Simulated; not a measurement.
Runs of the program on PtSe. It takes space group F-43m (No. 216, cubic). The conventional cell has a = 6.075 Å, b = 6.075 Å, c = 6.075 Å, α = 90.00°, β = 90.00°, γ = 90.00°. Around Pt (site symmetry -43m) lie 4 Se at 2.63 Å. Se (site symmetry -43m) is surrounded by 4 Pt at 2.63 Å. The cell comes from a database or a generator and needn't be the stable form of this composition.

```tsv
level	gap on the mesh (eV)	pressure (GPa)	relaxed volume (Å³/atom)
r2SCAN+D4	none	0.0	22.24
r2SCAN+rVV10	none	0.0	22.18
r2SCAN	none	0.0	22.46
r2SCAN+D3(BJ)-ATM	none	0.0	(b)
r2SCAN+D3(BJ)	none	0.0	(a)
```

Alike in all rows: task relaxation of cell and atoms; potentials or basis built-in PAW; no spin polarisation; cell relaxed; k mesh 8 × 8 × 8; cutoff (eV) 500; smearing fermi-dirac 0.05 eV.

Fill in the values left out.

(a) 22.15; (b) 22.25.

Caveats: the volume moved by over 15 %; the plane-wave basis is chosen anew once the cell has moved, so the energies of steps on either side of that aren't comparable; the PAW data sets come from PBE, with cores solved anew for the run's functional, which leaves a small shift of forces and pressure; pairwise dispersion overbinds metals, which lowers pressure and volume (some runs); the dispersion damping was fitted for another functional or another form of the correction (some runs).

A k mesh can miss the band edges, and the runs leave out spin-orbit coupling on Pt, Se.

A gap of «none» marks a metal or a gap under the smearing width.

Run times: 5 timed runs behind this (inputs of 2 atoms) took 22 to 36 s of wall time each (median 22 s), on 2 threads of Arm Neoverse V2. Of these: r2SCAN cell relaxation, 22 s; r2SCAN+D3(BJ) cell relaxation, 22 s; r2SCAN+D4 cell relaxation, 25 s. Each time covers all that its run computed. The hosts were shared with other jobs. The program was a development build.
